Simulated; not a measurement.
# EuCuO2: the cost of one run

Computed with an electronic-structure code (DFT r²SCAN+U (U_eff = 1 eV on Eu f), plane waves, PAW, no spin–orbit coupling unless a run says so, unless a step's input says otherwise).

2 further runs of the same task are left out: 2 that didn't finish. Runs told in other sessions of the task aren't counted.

## 1. Starting point

The structure is trigonal, space group R-3m (No. 166). The conventional cell has a = 3.457 Å, b = 3.457 Å, c = 18.824 Å, α = 90.00°, β = 90.00°, γ = 120.00°. Cu (site symmetry -3m) has 6 O at 2.74 Å in its first shell of neighbours. Around Eu (site symmetry -3m) lie 6 O at 2.36 Å. O (site symmetry 3m) is surrounded by 3 Eu at 2.36 Å and 3 Cu at 2.74 Å.

As a file:

```cif
data_structure
_symmetry_space_group_name_H-M 'R-3m:H'
_symmetry_Int_Tables_number 166
_cell_length_a 3.4567
_cell_length_b 3.4567
_cell_length_c 18.8240
_cell_angle_alpha 90.000
_cell_angle_beta 90.000
_cell_angle_gamma 120.000
_cell_volume 194.79
loop_
_atom_site_label
_atom_site_type_symbol
_atom_site_symmetry_multiplicity
_atom_site_Wyckoff_symbol
_atom_site_fract_x
_atom_site_fract_y
_atom_site_fract_z
_atom_site_occupancy
Cu1 Cu 3 b 0.33333 0.66667 0.16667 1
Eu1 Eu 3 a 0.00000 0.00000 0.00000 1
O1 O 6 c 0.00000 0.00000 0.26670 1
```

Magnetic order typed: antiferromagnetic, doubled cell 0 0 1/2.

## 2. From atoms, symmetry kept, no search

input.yaml

```yaml
crystal:
  lattice:
    - [1.72837404, 0.99787722, 6.27465731]
    - [-1.72837404, 0.99787722, 6.27465731]
    - [0.0, -3.99150888, 12.54931462]
  atoms:
    - { symbol: Cu, position: [0.5, 0.5, 0.25] }
    - { symbol: Eu, position: [0.0, 0.0, 0.0], spin: 6.0 }
    - { symbol: O, position: [0.2667, 0.2667, 0.13335] }
    - { symbol: O, position: [0.7333, 0.7333, 0.36665] }
    - { symbol: Cu, position: [0.5, 0.5, 0.75] }
    - { symbol: Eu, position: [0.0, 0.0, 0.5], spin: -6.0 }
    - { symbol: O, position: [0.2667, 0.2667, 0.63335] }
    - { symbol: O, position: [0.7333, 0.7333, 0.86665] }
basis:
  ecutwfc: 500
  ecutrho_ratio: 4
kpoints:
  mp_grid: { grid: [6, 6, 3] }
hamiltonian:
  xc: r2scan
  hubbard:
    sites: [{ site: 1, l: f, u_eff: 1.0 }, { site: 5, l: f, u_eff: 1.0 }]
scf:
  occupations: { method: gaussian, width: 0.05 }
  lower_state_search: "off"
  max_iter: 150
output:
  forces: true
  stress: true
  eigenvalues: true
  populations: true
  hubbard: { sites: [{ site: 1, l: f }, { site: 5, l: f }] }
magnetization:
  spin_polarized: true
```

Launch:

```bash
dft run input.yaml --threads 8 --pin off --max-ram 12288MiB --backend cpu --events-out ev --progress --plain --runs-dir out
```

**Question.** How long does this run take on 8 threads of Arm Neoverse V2, shared host, and how much memory does it need?

About 34 s, with a peak of 2.5 GiB.
